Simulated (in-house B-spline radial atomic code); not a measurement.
# Es⁵⁺: ionisation energy by several methods

An exercise on one series of results from a longer session: the logs are not shown, and one member is left open.

Program: in-house B-spline radial atomic code version 1. Level of theory: non-relativistic, several functionals, spin-polarised, exact exchange averaged over the configuration; spherical all-electron atom at the radial basis limit. These are calculated values, not measurements, unless marked.

### Starting point

| Property | Result |
| --- | --- |
| element | einsteinium (Z = 99) |
| charge | +5 |
| electrons | 94 |
| configuration | [Rn] 5f8 |
| nucleus | point |

Outer shells as boxes (Hund's rule):

[Rn] 5f8
```
[Rn] core
5f [↑↓][↑ ][↑ ][↑ ][↑ ][↑ ][↑ ]
```

Where spins are not typed, each open shell is filled with up spins first.

The first run:

Input settings:

```ini
Z = 99
electrons = 94.0
configuration = [Rn] 5f8
hamiltonian = nr
method = b97_1
spin_polarised = True
exact_exchange = averaged over the configuration
```

The run is started by

```bash
> python run_scf.py task.json out
```

The settings of every run stand in task.json; they run in order.

Among the steps run: B97-1, a global hybrid; LC-ωPBE, a range-separated hybrid; HSE06, a range-separated hybrid; TPSSh, a global hybrid; BHandHLYP, a global hybrid.

One of the session's tables, all rows but one given; the rest of the session is left out.

```
   method  ΔSCF (eV)
    B97-1     84.639
    TPSSh     84.508
BHandHLYP          ?
  LC-ωPBE     84.758
    HSE06     84.484
```

Estimate the missing values for BHandHLYP.

**Answer.** ΔSCF (eV): 83.902. In the column «ΔSCF (eV)» it is the lowest.

To keep in mind: These runs leave out relativity, which matters at this nuclear charge.

Time and hardware: 5 timed runs behind this took 0.53 to 2.9 s of wall time each (median 0.89 s), on one thread (processor not recorded).
